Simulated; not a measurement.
**Tl2B: a trial structure relaxed**

Where does Tl2B go from the start given, Hg2Rh type (P4/mmm, No. 123)?

Computed with an electronic-structure code (DFT PBE, scalar-relativistic, plane waves, PAW, unless a step's input says otherwise).

### 1 The system as given

The structure is tetragonal, space group P4/mmm (No. 123). The conventional cell has a = 4.586 Å, b = 4.586 Å, c = 3.021 Å, α = 90.00°, β = 90.00°, γ = 90.00°. Tl (site symmetry mmm) has 4 B at 2.75 Å and 2 Tl at 3.02 Å as nearest neighbours. B (site symmetry 4/mmm) has 8 Tl at 2.75 Å as nearest neighbours.

Coordinates:

```
Tl B
1.0
     4.58578    0.00000    0.00000
     0.00000    4.58578    0.00000
     0.00000    0.00000    3.02091
Tl B
2 1
Cartesian
  0.0000 2.2929 1.5105
  2.2929 0.0000 1.5105
  0.0000 0.0000 0.0000
```

### 2 Quick check of gap, pressure and forces

File input.yaml:

```yaml
crystal:
  lattice:
    - [4.5857760495, 0.0, 0.0]
    - [0.0, 4.5857760495, 0.0]
    - [0.0, 0.0, 3.0209089423]
  atoms:
    - { symbol: Tl, position: [0.0, 0.5, 0.5] }
    - { symbol: Tl, position: [0.5, 0.0, 0.5] }
    - { symbol: B, position: [0.0, 0.0, 0.0] }
basis:
  ecutwfc: 420
kpoints:
  mp_grid: { grid: [4, 4, 6] }
hamiltonian:
  xc: pbe
scf:
  occupations: { method: gaussian, width: 0.1 }
  lower_state_search: "off"
output:
  forces: true
  stress: true
  eigenvalues: true
```

On the command line:

```bash
$ dft run input.yaml --threads 1 --pin off --max-ram 2560MiB --backend cpu --events-out ev --progress --plain --runs-dir out
```

What it wrote, shortened:

```text
[...]
SCF converged after 7 iterations
Free energy (F): -23040.616880 eV
[...]
E sigma→0 (E₀):  -23040.615103 eV
Entropy (-TS):   -0.003553 eV (-1.184 meV/atom)
Fermi energy:    10.678713 eV
[...]
--- Forces (eV/Å), atoms counted from 1 ---
  atom   1  Tl     0.00000000     0.00000000     0.00000000
  atom   2  Tl     0.00000000     0.00000000     0.00000000
  atom   3  B     -0.00000000    -0.00000000     0.00000000
[...]
--- Stress (GPa, compression-positive) ---
        4.204352       0.000000       0.000000
        0.000000       4.204352       0.000000
        0.000000       0.000000       9.555427
  P = ⅓ Tr σ = 5.9880 GPa (59.880 kbar)
--- Band table (eV; the first three rows and the last of 24) ---
  k-point 0: bands = ["-1.8385", "-1.7549", "-1.5781", "-1.5292", "-0.7464", "-0.7464", "-0.6284", "-0.5340", "-0.5340", "-0.3721", "-0.3256", "6.2431", "7.2814", "7.2814", "8.7349", "12.9171", "14.1257", "14.1257", "17.8907"]
[...]
```

Run time: 0.94 s. Hardware: 1 thread of Intel Xeon 6975P-C (Granite Rapids), shared host; peak memory 0.36 GiB.

From the probe: pressure 6.0 GPa, largest force 0.00 eV/Å, gap on this mesh none (metal). With stress or forces this large, a rough relaxation on a coarse mesh goes ahead of the careful one.

### 3 Coarse relaxation

Changes to input.yaml since step 2:

```diff
@@ -22 +22,6 @@
   eigenvalues: true
+relax:
+  adjacent_minimum: "off"
+  f_tol: 0.04
+  max_steps: 70
+  cell: { stress_tol: 0.4 }
```

On the command line:

```bash
$ dft run input.yaml --threads 1 --pin off --max-ram 2560MiB --backend cpu --events-out ev --progress --plain --runs-dir out
```

What it wrote:

```text
Warning: RAYON_NUM_THREADS=1 ignored (pool sized by the plan → 1); use --threads N
Engine: dft, x86_64-unknown-linux-gnu
Pseudopotentials: kind: paw
Pseudopotential: Tl, paw, valence charge 13, recommended cutoff 420 eV (normal), Tl.paw
Pseudopotential: B, paw, valence charge 3, recommended cutoff 420 eV (normal), B.paw
Functional definition: PBE
  parameter kappa = 0.804
  parameter beta = 0.06672455060314922
  exchange = pbe_x(kappa = kappa, mu = beta*pi^2/3)
  correlation = pbe_c(beta = beta)
Crystal: 3 atoms, lattice volume = 63.528 Å³
Basis set: ecut = 420 eV, 1227 PW (Γ), exchange–correlation on 64×64×48 points (8 copies of the dense FFT grid, shifted against one another)
Bands: 19, of which v1, the nominal top of the filled ones, is band 15 counted from 1 (14 counted from 0)
Symmetry: 16 space group operations
Space group: P4/mmm (ITA 123), of the structure as read, at distance tolerance 4.0e-5 Å
k-points: 24 of 96
Non-local potential: Tl, projectors of the file, l = 0: 2, l = 1: 2, l = 2: 2, l = 3: 1
Non-local potential: B, projectors of the file, l = 0: 2, l = 1: 2, l = 2: 1
PAW form: soft (Blöchl's): semilocal exchange-correlation on the pseudo side does not see the compensation charge
PAW one-centre angular grid: Tl, 590 points (default); XC on 64 Gauss nodes
PAW one-centre angular grid: B, 110 points (default); XC on 64 Gauss nodes
Initial density: superposition of atomic densities (neutral atoms: chi_scale 0, normalization atom), corrected by the library's trained network
Initial wavefunctions: pseudopotential atomic-orbital guess
Functional: x = pbe(κ = 0.804, μ = 0.2195149727645171), c = pbe(β = 0.06672455060314922)
SCF iter   1: F=—  HF=-23040.633145 eV  |F-HF|=—  |Δ(HF+E_count)|=         —  Δρ=5.07e-3  dr2=5.69e-2  ethr=1.77e-3  ⟨swp⟩=5.7  Hψ=2230  notcnv=0
preconditioner: auto → none  [insulator: Δε(μ)=0.334 eV  Ē_g=12.651 eV  σ=0.100 eV  W_gap=0.91  n_scr=10 (ndim 8)  ℏωp=25.1 eV  f_vac=0.003  D(μ)=0.58/eV (n_scr^D=0)  ε∞_Penn≈4.9]
SCF iter   2: F=—  HF=-23040.623456 eV  |F-HF|=—  |Δ(HF+E_count)|=   9.69e-3  Δρ=4.08e-3  dr2=2.95e-2  ethr=1.96e-4  ⟨swp⟩=2.0  Hψ=784  notcnv=0  defer=11
SCF iter   3: F=—  HF=-23040.616981 eV  |F-HF|=—  |Δ(HF+E_count)|=   6.47e-3  Δρ=7.88e-4  dr2=6.71e-4  ethr=1.02e-4  ⟨swp⟩=2.0  Hψ=512  notcnv=0  defer=11
SCF iter   4: F=—  HF=-23040.616884 eV  |F-HF|=—  |Δ(HF+E_count)|=   9.75e-5  Δρ=1.81e-4  dr2=4.14e-5  ethr=2.31e-6  ⟨swp⟩=2.2  Hψ=580  notcnv=0  defer=11
SCF iter   5: F=—  HF=-23040.616879 eV  |F-HF|=—  |Δ(HF+E_count)|=   4.56e-6  Δρ=3.85e-5  dr2=9.27e-7  ethr=1.43e-7  ⟨swp⟩=2.0  Hψ=541  notcnv=0  defer=9
SCF iter   6: F=—  HF=-23040.616880 eV  |F-HF|=—  |Δ(HF+E_count)|=   6.82e-7  Δρ=1.13e-5  dr2=1.78e-7  ethr=3.45e-10  ⟨swp⟩=7.6  Hψ=2134  notcnv=0
SCF iter   7: F=-23040.616880 eV  HF=-23040.616880 eV  |F-HF|=2.07e-10  |Δ(HF+E_count)|=   6.98e-9  Δρ=6.34e-7  dr2=2.19e-10  ethr=3.45e-10  ⟨swp⟩=4.0  Hψ=1367  notcnv=0
SCF 1 converged in 7 iterations: F = -23040.616880 eV  dr2 = 2.19e-10
relax step   1: F+E_penalty+E_count = -23040.61687974 eV  Δ(F+E_penalty+E_count) = +0.000e0 eV  max|allowed force component| = 3.977e-29 eV/Å  Δτ_max = 0.0000 Å  P = +5.988 GPa  Ω = 63.528 Å³  (7 SCF iters, dr2 threshold 1.00e-7 eV, accepted)
Crystal: 3 atoms, lattice volume = 69.368 Å³
Basis set: ecut = 420 eV, 1395 PW (Γ), exchange–correlation on 64×64×48 points (8 copies of the dense FFT grid, shifted against one another)
Initial density: handed on by an earlier stage of this run
Initial wavefunctions: those handed on with the density
iter 1 solved again at ethr=6.18e-5 eV; its pass at ethr=3.10e-3 eV (dr2=1.79e-2 eV) is discarded
SCF iter   1: F=—  HF=-23040.772245 eV  |F-HF|=—  |Δ(HF+E_count)|=         —  Δρ=3.58e-3  dr2=1.77e-2  ethr=6.18e-5  ⟨swp⟩=2.0  Hψ=2897  notcnv=0
preconditioner: auto → Kerker (q_TF=auto, 2.359 Å⁻¹)  [metal: Δε(μ)=0.071 eV  Ē_g=12.327 eV  σ=0.100 eV  W_gap=0.36  n_scr=10 (ndim 8)  ℏωp=24.0 eV  f_vac=0.008  D(μ)=1.28/eV (n_scr^D=4)]
SCF iter   2: F=—  HF=-23040.768257 eV  |F-HF|=—  |Δ(HF+E_count)|=   3.99e-3  Δρ=1.84e-3  dr2=3.24e-3  ethr=6.10e-5  ⟨swp⟩=1.8  Hψ=509  notcnv=0
SCF iter   3: F=—  HF=-23040.767499 eV  |F-HF|=—  |Δ(HF+E_count)|=   7.58e-4  Δρ=5.91e-4  dr2=3.41e-4  ethr=1.12e-5  ⟨swp⟩=1.8  Hψ=505  notcnv=0
SCF iter   4: F=—  HF=-23040.767439 eV  |F-HF|=—  |Δ(HF+E_count)|=   5.98e-5  Δρ=1.64e-4  dr2=3.38e-5  ethr=1.18e-6  ⟨swp⟩=2.7  Hψ=800  notcnv=0
SCF iter   5: F=—  HF=-23040.767439 eV  |F-HF|=—  |Δ(HF+E_count)|=   1.72e-7  Δρ=6.04e-5  dr2=6.71e-6  ethr=1.17e-7  ⟨swp⟩=1.4  Hψ=470  notcnv=0
SCF iter   6: F=—  HF=-23040.767440 eV  |F-HF|=—  |Δ(HF+E_count)|=   1.11e-6  Δρ=2.03e-5  dr2=4.25e-7  ethr=2.31e-8  ⟨swp⟩=2.5  Hψ=670  notcnv=0
SCF iter   7: F=-23040.767441 eV  HF=-23040.767441 eV  |F-HF|=2.79e-8  |Δ(HF+E_count)|=   2.11e-7  Δρ=6.61e-6  dr2=3.89e-8  ethr=1.03e-9  ⟨swp⟩=4.9  Hψ=1885  notcnv=0
SCF 2 converged in 7 iterations: F = -23040.767441 eV  dr2 = 3.89e-8
relax step   2: F+E_penalty+E_count = -23040.76744062 eV  Δ(F+E_penalty+E_count) = -1.506e-1 eV  max|allowed force component| = 1.591e-28 eV/Å  Δτ_max = 0.0000 Å  P = +1.179 GPa  Ω = 69.368 Å³  energy of the carried Pulay correction = -2.725e-3 eV  (7 SCF iters, dr2 threshold 3.00e-7 eV, accepted)
Crystal: 3 atoms, lattice volume = 70.896 Å³
Basis set: ecut = 420 eV, 1403 PW (Γ), exchange–correlation on 64×64×48 points (8 copies of the dense FFT grid, shifted against one another)
iter 1 solved again at ethr=3.89e-6 eV; its pass at ethr=3.10e-3 eV (dr2=1.13e-3 eV) is discarded
SCF iter   1: F=—  HF=-23040.800438 eV  |F-HF|=—  |Δ(HF+E_count)|=         —  Δρ=1.10e-3  dr2=1.09e-3  ethr=3.89e-6  ⟨swp⟩=1.8  Hψ=2957  notcnv=0
preconditioner: auto → Kerker (q_TF=auto, 2.351 Å⁻¹)  [metal: Δε(μ)=0.065 eV  Ē_g=12.183 eV  σ=0.100 eV  W_gap=0.35  n_scr=18 (ndim 8)  ℏωp=23.7 eV  f_vac=0.008  D(μ)=2.06/eV (n_scr^D=10)]
SCF iter   2: F=—  HF=-23040.800319 eV  |F-HF|=—  |Δ(HF+E_count)|=   1.19e-4  Δρ=7.29e-4  dr2=4.88e-4  ethr=3.76e-6  ⟨swp⟩=1.0  Hψ=456  notcnv=0
SCF iter   3: F=—  HF=-23040.800265 eV  |F-HF|=—  |Δ(HF+E_count)|=   5.32e-5  Δρ=1.76e-4  dr2=5.20e-5  ethr=1.68e-6  ⟨swp⟩=1.2  Hψ=461  notcnv=0
SCF iter   4: F=—  HF=-23040.800267 eV  |F-HF|=—  |Δ(HF+E_count)|=   1.21e-6  Δρ=8.50e-5  dr2=1.05e-5  ethr=1.79e-7  ⟨swp⟩=2.0  Hψ=732  notcnv=0
SCF iter   5: F=—  HF=-23040.800271 eV  |F-HF|=—  |Δ(HF+E_count)|=   4.06e-6  Δρ=2.73e-5  dr2=6.61e-7  ethr=3.61e-8  ⟨swp⟩=2.8  Hψ=730  notcnv=0
SCF iter   6: F=-23040.800271 eV  HF=-23040.800271 eV  |F-HF|=4.15e-8  |Δ(HF+E_count)|=   5.53e-7  Δρ=7.48e-6  dr2=1.12e-7  ethr=1.03e-9  ⟨swp⟩=5.0  Hψ=1877  notcnv=0
SCF 3 converged in 6 iterations: F = -23040.800271 eV  dr2 = 1.12e-7
relax step   3: F+E_penalty+E_count = -23040.80027130 eV  Δ(F+E_penalty+E_count) = -3.283e-2 eV  max|allowed force component| = 8.480e-30 eV/Å  Δτ_max = 0.0000 Å  P = +0.324 GPa  Ω = 70.896 Å³  energy of the carried Pulay correction = -3.373e-3 eV  (6 SCF iters, dr2 threshold 3.00e-7 eV, accepted)
Crystal: 3 atoms, lattice volume = 71.287 Å³
Basis set: ecut = 420 eV, 1419 PW (Γ), exchange–correlation on 64×64×48 points (8 copies of the dense FFT grid, shifted against one another)
iter 1 solved again at ethr=1.39e-5 eV; its pass at ethr=3.10e-3 eV (dr2=4.02e-3 eV) is discarded
SCF iter   1: F=—  HF=-23040.822709 eV  |F-HF|=—  |Δ(HF+E_count)|=         —  Δρ=1.46e-3  dr2=4.03e-3  ethr=1.39e-5  ⟨swp⟩=2.0  Hψ=3061  notcnv=0
preconditioner: auto → Resta (q_TF=auto, 2.348 Å⁻¹)  ε∞=4.8  [insulator: Δε(μ)=0.128 eV  Ē_g=12.164 eV  σ=0.100 eV  W_gap=0.63  n_scr=18 (ndim 8)  ℏωp=23.7 eV  f_vac=0.010  D(μ)=1.62/eV (n_scr^D=10)  ε∞_Penn≈4.8]
SCF iter   2: F=—  HF=-23040.822039 eV  |F-HF|=—  |Δ(HF+E_count)|=   6.70e-4  Δρ=7.80e-4  dr2=8.82e-4  ethr=1.39e-5  ⟨swp⟩=1.8  Hψ=494  notcnv=0
SCF iter   3: F=—  HF=-23040.821962 eV  |F-HF|=—  |Δ(HF+E_count)|=   7.69e-5  Δρ=2.72e-4  dr2=9.80e-5  ethr=3.04e-6  ⟨swp⟩=1.8  Hψ=492  notcnv=0
SCF iter   4: F=—  HF=-23040.821968 eV  |F-HF|=—  |Δ(HF+E_count)|=   5.90e-6  Δρ=5.89e-5  dr2=4.21e-6  ethr=3.38e-7  ⟨swp⟩=2.6  Hψ=716  notcnv=0
SCF iter   5: F=—  HF=-23040.821970 eV  |F-HF|=—  |Δ(HF+E_count)|=   1.50e-6  Δρ=2.32e-5  dr2=5.49e-7  ethr=1.45e-8  ⟨swp⟩=2.0  Hψ=794  notcnv=0
SCF iter   6: F=-23040.821970 eV  HF=-23040.821970 eV  |F-HF|=1.82e-8  |Δ(HF+E_count)|=   8.19e-7  Δρ=5.52e-6  dr2=2.66e-8  ethr=1.03e-9  ⟨swp⟩=5.0  Hψ=1903  notcnv=0
SCF 4 converged in 6 iterations: F = -23040.821970 eV  dr2 = 2.66e-8
relax step   4: F+E_penalty+E_count = -23040.82197043 eV  Δ(F+E_penalty+E_count) = -2.170e-2 eV  max|allowed force component| = 3.353e-29 eV/Å  Δτ_max = 0.0000 Å  P = -0.085 GPa  Ω = 71.287 Å³  energy of the carried Pulay correction = -3.489e-3 eV  (6 SCF iters, dr2 threshold 3.00e-7 eV, accepted)
Crystal: 3 atoms, lattice volume = 71.260 Å³
iter 1 solved again at ethr=3.38e-7 eV; its pass at ethr=3.10e-3 eV (dr2=9.81e-5 eV) is discarded
SCF iter   1: F=—  HF=-23040.823828 eV  |F-HF|=—  |Δ(HF+E_count)|=         —  Δρ=3.05e-4  dr2=8.43e-5  ethr=3.38e-7  ⟨swp⟩=2.4  Hψ=2956  notcnv=0
preconditioner: auto → LDOS  [insulator: Δε(μ)=0.170 eV  Ē_g=12.171 eV  σ=0.100 eV  W_gap=0.75  n_scr=18 (ndim 8)  ℏωp=23.7 eV  f_vac=0.011  D(μ)=0.93/eV (n_scr^D=4)  ε∞_Penn≈4.8  β→1.0]
SCF iter   2: F=—  HF=-23040.823832 eV  |F-HF|=—  |Δ(HF+E_count)|=   4.19e-6  Δρ=6.96e-5  dr2=2.77e-6  ethr=2.91e-7  ⟨swp⟩=2.7  Hψ=744  notcnv=0
SCF iter   3: F=—  HF=-23040.823833 eV  |F-HF|=—  |Δ(HF+E_count)|=   7.20e-7  Δρ=3.90e-5  dr2=1.18e-6  ethr=1.03e-9  ⟨swp⟩=5.9  Hψ=2106  notcnv=0
SCF iter   4: F=-23040.823833 eV  HF=-23040.823833 eV  |F-HF|=3.86e-9  |Δ(HF+E_count)|=   4.34e-7  Δρ=5.95e-6  dr2=2.10e-8  ethr=1.03e-9  ⟨swp⟩=2.8  Hψ=1744  notcnv=0
SCF 5 converged in 4 iterations: F = -23040.823833 eV  dr2 = 2.10e-8
relax step   5: F+E_penalty+E_count = -23040.82383274 eV  Δ(F+E_penalty+E_count) = -1.862e-3 eV  max|allowed force component| = 8.086e-30 eV/Å  Δτ_max = 0.0000 Å  P = -0.061 GPa  Ω = 71.260 Å³  energy of the carried Pulay correction = -3.497e-3 eV  (4 SCF iters, dr2 threshold 3.00e-7 eV, accepted)
Initial wavefunctions: pseudopotential atomic-orbital guess (no wavefunctions were taken with the density)
iter 1 solved again at ethr=2.62e-8 eV; its pass at ethr=3.10e-3 eV (dr2=7.60e-6 eV) is discarded
SCF iter   1: F=—  HF=-23040.828479 eV  |F-HF|=—  |Δ(HF+E_count)|=         —  Δρ=1.67e-4  dr2=3.18e-6  ethr=2.62e-8  ⟨swp⟩=3.2  Hψ=3471  notcnv=0
preconditioner: auto → LDOS  [insulator: Δε(μ)=0.174 eV  Ē_g=12.167 eV  σ=0.100 eV  W_gap=0.76  n_scr=18 (ndim 8)  ℏωp=23.7 eV  f_vac=0.011  D(μ)=0.92/eV (n_scr^D=4)  ε∞_Penn≈4.8  β→1.0]
SCF iter   2: F=—  HF=-23040.828528 eV  |F-HF|=—  |Δ(HF+E_count)|=   4.91e-5  Δρ=3.45e-5  dr2=8.81e-7  ethr=1.10e-8  ⟨swp⟩=2.0  Hψ=810  notcnv=0
SCF iter   3: F=—  HF=-23040.828528 eV  |F-HF|=—  |Δ(HF+E_count)|=   2.86e-7  Δρ=1.03e-5  dr2=5.76e-8  ethr=3.04e-9  ⟨swp⟩=2.0  Hψ=801  notcnv=0
SCF iter   4: F=-23040.828528 eV  HF=-23040.828528 eV  |F-HF|=1.42e-9  |Δ(HF+E_count)|=   1.67e-8  Δρ=1.52e-6  dr2=5.52e-10  ethr=6.62e-12  ⟨swp⟩=3.1  Hψ=1868  notcnv=0
SCF 6 converged in 4 iterations: F = -23040.828528 eV  dr2 = 5.52e-10
relax step   6: F+E_penalty+E_count = -23040.82852806 eV  Δ(F+E_penalty+E_count) = -4.695e-3 eV  max|allowed force component| = 8.415e-30 eV/Å  Δτ_max = 0.0000 Å  P = -0.023 GPa  Ω = 71.260 Å³  stress off target by 4.79e-1 GPa  SCF on the basis re-selected at this cell (its energy is not comparable with the rows above)  (4 SCF iters)
basis re-selected at this cell: Δ(F+E_penalty+E_count) = -4.695e-3 eV, ΔP = +0.038 GPa vs the last step (what re-selecting the basis moved, of the pressure what is left beyond the Pulay correction that the steps carried, after the strain that the cell walked since its last selection, with what the two solves' SCF thresholds leave and, on support functions, any second-order correction that the steps lacked; it is no measure of the basis error at this ecutwfc). This SCF's stress stands 4.79e-1 GPa from its target on what of the cell is left free (relax.cell.stress_tol is 4.00e-1 GPa) and its largest allowed force component is 8.41e-30 eV/Å (relax.f_tol is 4.00e-2 eV/Å): not within both, so this SCF does not close the relaxation
Crystal: 3 atoms, lattice volume = 70.978 Å³
iter 1 solved again at ethr=5.94e-7 eV; its pass at ethr=3.10e-3 eV (dr2=1.72e-4 eV) is discarded
SCF iter   1: F=—  HF=-23040.829601 eV  |F-HF|=—  |Δ(HF+E_count)|=         —  Δρ=2.88e-4  dr2=1.59e-4  ethr=5.94e-7  ⟨swp⟩=2.6  Hψ=2805  notcnv=0
preconditioner: auto → LDOS  [insulator: Δε(μ)=0.179 eV  Ē_g=12.181 eV  σ=0.100 eV  W_gap=0.77  n_scr=18 (ndim 8)  ℏωp=23.7 eV  f_vac=0.011  D(μ)=0.99/eV (n_scr^D=4)  ε∞_Penn≈4.8  β→1.0]
SCF iter   2: F=—  HF=-23040.829566 eV  |F-HF|=—  |Δ(HF+E_count)|=   3.50e-5  Δρ=1.09e-4  dr2=9.81e-6  ethr=5.49e-7  ⟨swp⟩=2.6  Hψ=713  notcnv=0
SCF iter   3: F=—  HF=-23040.829564 eV  |F-HF|=—  |Δ(HF+E_count)|=   1.94e-6  Δρ=3.40e-5  dr2=1.03e-6  ethr=3.38e-8  ⟨swp⟩=2.0  Hψ=804  notcnv=0
SCF iter   4: F=-23040.829564 eV  HF=-23040.829564 eV  |F-HF|=3.50e-8  |Δ(HF+E_count)|=   3.04e-7  Δρ=7.81e-6  dr2=5.95e-8  ethr=1.03e-9  ⟨swp⟩=4.9  Hψ=1984  notcnv=0
SCF 7 converged in 4 iterations: F = -23040.829564 eV  dr2 = 5.95e-8
relax step   7: F+E_penalty+E_count = -23040.82956361 eV  Δ(F+E_penalty+E_count) = -1.036e-3 eV  max|allowed force component| = 3.445e-29 eV/Å  Δτ_max = 0.0000 Å  P = +0.130 GPa  Ω = 70.978 Å³  energy of the carried Pulay correction = +1.103e-4 eV  (4 SCF iters, dr2 threshold 3.00e-7 eV, accepted)
iter 1 solved again at ethr=1.10e-8 eV; its pass at ethr=3.10e-3 eV (dr2=3.20e-6 eV) is discarded
SCF iter   1: F=—  HF=-23040.829455 eV  |F-HF|=—  |Δ(HF+E_count)|=         —  Δρ=1.56e-5  dr2=8.19e-8  ethr=1.10e-8  ⟨swp⟩=3.6  Hψ=3531  notcnv=0
preconditioner: auto → LDOS  [insulator: Δε(μ)=0.182 eV  Ē_g=12.186 eV  σ=0.100 eV  W_gap=0.78  n_scr=18 (ndim 8)  ℏωp=23.7 eV  f_vac=0.011  D(μ)=0.98/eV (n_scr^D=4)  ε∞_Penn≈4.8  β→1.0]
SCF iter   2: F=—  HF=-23040.829455 eV  |F-HF|=—  |Δ(HF+E_count)|=   3.06e-7  Δρ=6.42e-6  dr2=2.74e-8  ethr=2.82e-10  ⟨swp⟩=2.0  Hψ=806  notcnv=0
SCF iter   3: F=-23040.829455 eV  HF=-23040.829455 eV  |F-HF|=1.46e-11  |Δ(HF+E_count)|=   1.13e-8  Δρ=1.44e-6  dr2=9.83e-10  ethr=6.62e-12  ⟨swp⟩=3.6  Hψ=1999  notcnv=0
SCF 8 converged in 3 iterations: F = -23040.829455 eV  dr2 = 9.83e-10
relax step   8: F+E_penalty+E_count = -23040.82945494 eV  Δ(F+E_penalty+E_count) = +1.087e-4 eV  max|allowed force component| = 3.234e-29 eV/Å  Δτ_max = 0.0000 Å  P = +0.130 GPa  Ω = 70.978 Å³  stress off target by 1.51e-1 GPa  SCF on the basis re-selected at this cell (its energy is not comparable with the rows above)  (3 SCF iters)
basis re-selected at this cell: Δ(F+E_penalty+E_count) = +1.087e-4 eV, ΔP = +0.000 GPa vs the last step (what re-selecting the basis moved, of the pressure what is left beyond the Pulay correction that the steps carried, after the strain that the cell walked since its last selection, with what the two solves' SCF thresholds leave and, on support functions, any second-order correction that the steps lacked; it is no measure of the basis error at this ecutwfc). This SCF's stress stands 1.51e-1 GPa from its target on what of the cell is left free (relax.cell.stress_tol is 4.00e-1 GPa) and its largest allowed force component is 3.23e-29 eV/Å (relax.f_tol is 4.00e-2 eV/Å): within both
SCF converged after 3 iterations
Free energy (F): -23040.829455 eV
Harris-Foulkes:  -23040.829455 eV  (|F-HF|=1.46e-11)
Internal energy: -23040.824547 eV  (E = F + TS)
E sigma→0 (E₀):  -23040.827001 eV
Entropy (-TS):   -0.004908 eV (-1.636 meV/atom)
Fermi energy:    8.963344 eV
--- Per-component energies (eV) ---
  E_band       = -4.583669
  E_kinetic    = 705.555569
  E_local      = -1943.918645  (includes V_loc(G=0)·N_el)
  E_nonlocal   = 649.111792
  E_hartree    = 726.323450
  E_xc         = -489.559127
  E_vxc        = -317.342818  (∫ρ·V_xc dr)
  E_paw        = -20408.398127  (= ΣΔE_a)
  E_vpaw       = -550.635330  (= ΣTr[D̂ρ^β])
  E_aug_tail   = 0.000067  (compensation charges beyond the density's cutoff)
  E_ewald      = -2279.939526
  E_smearing   = -0.004908  (= −TS)
  E_closure    = -0.000000  (closes the sum)
  Σ components = -23040.829455   (vs F -23040.829455, Δ=0.00e0)
--- Forces (eV/Å), atoms counted from 1 ---
  atom   1  Tl     0.00000000     0.00000000     0.00000000
  atom   2  Tl     0.00000000     0.00000000     0.00000000
  atom   3  B      0.00000000    -0.00000000     0.00000000
  max |Σ_I F_I| component: 5.44e-29 eV/Å
--- Stress (GPa, compression-positive) ---
        0.150808       0.000000       0.000000
        0.000000       0.150808       0.000000
        0.000000       0.000000       0.089759
  P = ⅓ Tr σ = 0.1305 GPa (1.305 kbar)
--- Band table (eV; the first three rows and the last of 24) ---
  k-point 0: bands = ["-2.9408", "-2.9243", "-2.8088", "-2.4544", "-2.3051", "-2.3051", "-2.0573", "-2.0573", "-2.0404", "-1.7522", "-1.2557", "5.4426", "6.6353", "6.6353", "7.2681", "10.1259", "13.0207", "13.0207", "15.5972"]
  k-point 1: bands = ["-2.9294", "-2.8735", "-2.7222", "-2.3904", "-2.3904", "-2.2995", "-2.1090", "-2.1090", "-2.0342", "-1.7498", "-0.8925", "5.7526", "6.5842", "7.1144", "7.1144", "9.6321", "13.0616", "13.0616", "14.7270"]
  k-point 2: bands = ["-2.9063", "-2.7884", "-2.5707", "-2.5540", "-2.5540", "-2.2069", "-2.2069", "-2.0512", "-1.9526", "-1.7449", "0.2502", "4.5399", "6.7169", "8.4292", "8.4292", "9.7531", "12.2474", "12.2474", "12.5680"]
  k-point 23: bands = ["-2.9099", "-2.6638", "-2.6638", "-2.6479", "-2.2918", "-2.2918", "-2.2124", "-2.1903", "-1.8073", "-1.8073", "4.9018", "4.9018", "4.9457", "5.3449", "6.6559", "6.6559", "8.3795", "13.2793", "15.2302"]
--- Relaxed structure (6 steps of the walk, 6 accepted, 2 SCFs on fresh bases) ---
  F+E_penalty+E_count = -23040.82945494 eV   max|allowed force component| = 3.234e-29 eV/Å   (the final SCF, on the basis selected at the relaxed cell)
  cell:  # Å, volume = 70.9784 Å³
    - [4.575103414579445, -1.3280572743974393e-33, 0.0]
    - [-1.5494001534636793e-33, 4.575103414579445, 0.0]
    - [0.0, 0.0, 3.3909755770903995]
  atoms:
    - { symbol: Tl, position: [-1.0154962584196236e-34, 0.49999999999999994, 0.49999999999999994] }
    - { symbol: Tl, position: [0.49999999999999994, 2.075287184007793e-35, 0.49999999999999994] }
    - { symbol: B, position: [-1.7209298466594272e-34, -1.6405432284646589e-37, 0.0] }
```

Run time: 7.4 s. Hardware: 1 thread of Intel Xeon 6975P-C (Granite Rapids), shared host; peak memory 0.39 GiB.

Step by step:

```
step  energy from step 1 (eV/cell)  largest force component (eV/Å)  pressure (GPa)  volume (Å³)
   1                        0.0000                          0.0000            5.99        63.53
   2                       -0.1506                          0.0000            1.18        69.37
   3                       -0.1834                          0.0000            0.32        70.90
   4                       -0.2051                          0.0000           -0.08        71.29
   5                       -0.2070                          0.0000           -0.06        71.26
   6                       -0.2116                          0.0000           -0.02        71.26
   7                       -0.2127                          0.0000            0.13        70.98
   8                       -0.2126                          0.0000            0.13        70.98
```

Step 1 is the start. Steps 6, 8 each repeat the geometry before them on a plane-wave basis chosen anew, so the energy can jump there without any move.

|  | before | after | change |
| --- | --- | --- | --- |
| a (Å) | 4.586 | 4.575 | -0.2 % |
| b (Å) | 4.586 | 4.575 | -0.2 % |
| c (Å) | 3.021 | 3.391 | +12.3 % |
| volume (Å³/atom) | 21.18 | 23.66 | +11.7 % |
| shortest distance (Å) | 2.746 | 2.847 | +3.7 % |
| space group (0.01 Å) | P4/mmm | P4/mmm | same |

Forces and stress were held to the start's 16 operations: a distortion of lower symmetry was not tested.

(Part 1 of 2 ends here.)
